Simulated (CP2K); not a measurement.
# CH5B2Cl (SMILES BCBCl) at GFN0-xTB

What is the energy difference between two shapes of CH5B2Cl at GFN0-xTB? 

Program for the calculation: CP2K 2026.2.

2 further runs of the same task are left out: 2 set aside as unsound or not needed.

### 1 The structure to begin with

CH5B2Cl has 9 atoms, charge 0, and is taken as a singlet. SMILES: `BCBCl`. The shape is that of a GFN2-xTB optimisation. This is one conformer, not always the lowest.

Bond lengths: B1–C2 1.572 Å, C2–B3 1.578 Å, B3–Cl4 1.694 Å, B1–H5 1.169 Å, B1–H6 1.169 Å, C2–H7 1.090 Å, C2–H8 1.089 Å, B3–H9 1.174 Å. Some angles: B1–C2–B3 106.9°, C2–B3–Cl4 120.4°, B1–C2–H7 109.7°, B1–C2–H8 111.3°, B3–C2–H7 108.4°, B3–C2–H8 111.0°, C2–B1–H5 119.8°, C2–B1–H6 120.3°, C2–B3–H9 121.8°, Cl4–B3–H9 117.8°.

### 2 The energy at GFN0-xTB

Input file molecule.xyz:

```xyz
9

B     -0.683630     1.136090     0.027900
C      0.207650    -0.009350     0.631530
B      0.572860    -0.980570    -0.557860
Cl    -0.354410    -2.368610    -0.847960
H     -0.179080     2.035470    -0.522760
H     -1.848400     1.076200     0.100780
H      1.131150     0.412530     1.027140
H     -0.316420    -0.541480     1.423550
H      1.470290    -0.760270    -1.282320
```

Input file gas.inp:

```
&GLOBAL
 PROJECT_NAME gas
 RUN_TYPE ENERGY
 PRINT_LEVEL MEDIUM
&END GLOBAL
&FORCE_EVAL
 METHOD QS
 &DFT
  CHARGE 0
  MULTIPLICITY 1
  &QS
   METHOD XTB
   EPS_DEFAULT 1.0E-10
   &XTB
    GFN_TYPE 0
    CHECK_ATOMIC_CHARGES F
   &END XTB
  &END QS
  &POISSON
   PERIODIC NONE
   POISSON_SOLVER ANALYTIC
  &END POISSON
  &SCF
   SCF_GUESS ATOMIC
   EPS_SCF 1.0E-07
   MAX_SCF 150
   ADDED_MOS 8
   &DIAGONALIZATION
    ALGORITHM STANDARD
   &END DIAGONALIZATION
   &MIXING
    METHOD DIRECT_P_MIXING
    ALPHA 0.4
   &END MIXING
   &SMEAR ON
    METHOD FERMI_DIRAC
    ELECTRONIC_TEMPERATURE [K] 300
   &END SMEAR
  &END SCF
  &PRINT
   &MOMENTS
    PERIODIC F
    REFERENCE COM
    MAX_MOMENT 1
   &END MOMENTS
   &MO ON
    ENERGIES T
    OCCUPATION_NUMBERS T
    NDIGITS 6
    &EACH
     QS_SCF 0
    &END EACH
    ADD_LAST NUMERIC
   &END MO
   &HIRSHFELD OFF
   &END HIRSHFELD
  &END PRINT
 &END DFT
 ! structure
 &SUBSYS
  &CELL
   ABC [angstrom] 11.3 12.4 10.7
   PERIODIC NONE
  &END CELL
  &TOPOLOGY
   COORD_FILE_NAME molecule.xyz
   COORD_FILE_FORMAT XYZ
   &CENTER_COORDINATES
   &END CENTER_COORDINATES
  &END TOPOLOGY
 &END SUBSYS
&END FORCE_EVAL
```

Command:

```
$ OMP_NUM_THREADS=1 cp2k.psmp -i gas.inp > gas.out 2>&1
```

Standard output:

```text
CP2K| version string:                                       CP2K version 2026.2
[...]
 GLOBAL| Method name                                                        CP2K
[...]
 GLOBAL| Run type                                                         ENERGY
[...]
                             - Atoms:                                          9
[...]
                             - Spherical basis functions:                     31
[...]
 Number of electrons:                                                         22
[...]
  Fermi energy:                                                -0.29164215295438
[...]
 TB_DIPOLE| Moment [Debye]          0.80070568       1.20434379      -0.09017311
 TB_DIPOLE| Derivative [a.u.]       0.00000000       0.00000000       0.00000000
[...]
 ENERGY| Total FORCE_EVAL ( QS ) energy [hartree]            -11.873237763103251
[...]
```

It took 0.43 s on 1 thread of Arm Neoverse N1, shared host; peak memory 0.14 GiB.

### 3 The distorted shape

Input file molecule.xyz:

```xyz
9

B     -0.702446     1.156725     0.048129
C      0.193991    -0.008245     0.631055
B      0.567169    -0.983948    -0.583833
Cl    -0.348502    -2.352469    -0.857938
H     -0.165452     2.034204    -0.528532
H     -1.844031     1.083890     0.063750
H      1.080830     0.369045     1.013355
H     -0.347009    -0.547005     1.414048
H      1.470709    -0.771938    -1.288076
```

Input file calc.inp:

```
&GLOBAL
   PROJECT_NAME calc
   RUN_TYPE ENERGY
   PRINT_LEVEL MEDIUM
&END GLOBAL
&FORCE_EVAL
   METHOD QUICKSTEP
   &DFT
      &QS
         METHOD XTB
         EPS_DEFAULT 1.0E-10
         &XTB
            GFN_TYPE 0
            CHECK_ATOMIC_CHARGES F
         &END XTB
      &END QS
      &POISSON
         PERIODIC NONE
         POISSON_SOLVER ANALYTIC
      &END POISSON
      &SCF
         SCF_GUESS ATOMIC
         EPS_SCF 1.0E-07
         MAX_SCF 150
         ADDED_MOS 8
         &DIAGONALIZATION
            ALGORITHM STANDARD
         &END DIAGONALIZATION
         &MIXING
            METHOD DIRECT_P_MIXING
            ALPHA 0.4
         &END MIXING
         &SMEAR ON
            METHOD FERMI_DIRAC
            ELECTRONIC_TEMPERATURE [K] 300
         &END SMEAR
      &END SCF
      &PRINT
         &MOMENTS
            PERIODIC F
            REFERENCE COM
            MAX_MOMENT 1
         &END MOMENTS
         &MO ON
            ENERGIES T
            OCCUPATION_NUMBERS T
            NDIGITS 6
            &EACH
               QS_SCF 0
            &END EACH
            ADD_LAST NUMERIC
         &END MO
         &HIRSHFELD OFF
         &END HIRSHFELD
      &END PRINT
   &END DFT
   &SUBSYS
      &CELL
         ABC 11.3 12.4 10.7
         PERIODIC NONE
      &END CELL
      &TOPOLOGY
         COORD_FILE_NAME molecule.xyz
         COORD_FILE_FORMAT XYZ
         &CENTER_COORDINATES
         &END CENTER_COORDINATES
      &END TOPOLOGY
   &END SUBSYS
&END FORCE_EVAL
```

Command:

```
$ OMP_NUM_THREADS=1 cp2k.psmp -i calc.inp -o calc.out
```

Standard output:

```text
CP2K| version string:                                       CP2K version 2026.2
[...]
 GLOBAL| Method name                                                        CP2K
[...]
 GLOBAL| Run type                                                         ENERGY
[...]
                             - Atoms:                                          9
[...]
                             - Spherical basis functions:                     31
[...]
 Number of electrons:                                                         22
[...]
  Fermi energy:                                                -0.29084902819141
[...]
 TB_DIPOLE| Moment [Debye]          0.63729851       1.03904049      -0.15525996
 TB_DIPOLE| Derivative [a.u.]       0.00000000       0.00000000       0.00000000
[...]
 ENERGY| Total FORCE_EVAL ( QS ) energy [hartree]            -11.869602686015529
[...]
```

Wall time 0.45 s (1 thread of Arm Neoverse N1, shared host); peak memory 0.14 GiB.

### 4 Results

Level: GFN0-xTB.

```
                                                  quantity         value
                                 first shape: total energy  -11.87324 Eh
    first shape: dipole moment (from atomic charges alone)        1.45 D
                                  first shape: HOMO energy     -11.71 eV
                                  first shape: LUMO energy      -7.04 eV
                                first shape: HOMO–LUMO gap       4.67 eV
                            first shape: dispersion energy  -5.06 kJ/mol
                             distorted shape: total energy  -11.86960 Eh
distorted shape: dipole moment (from atomic charges alone)        1.23 D
                              distorted shape: HOMO energy     -11.66 eV
                              distorted shape: LUMO energy      -7.02 eV
                            distorted shape: HOMO–LUMO gap       4.64 eV
                        distorted shape: dispersion energy  -5.05 kJ/mol
                    energy change with the atoms displaced      0.099 eV
```

In words: With the atoms displaced the energy rises by 0.10 eV (2.3 kcal/mol). The first shape isn't relaxed at this level, so the change isn't measured from a minimum. The dipole (first shape) comes from point charges on the atoms alone, without atomic dipoles, so it is partial. The dipole (distorted shape) comes from point charges on the atoms alone, without atomic dipoles, so it is partial.
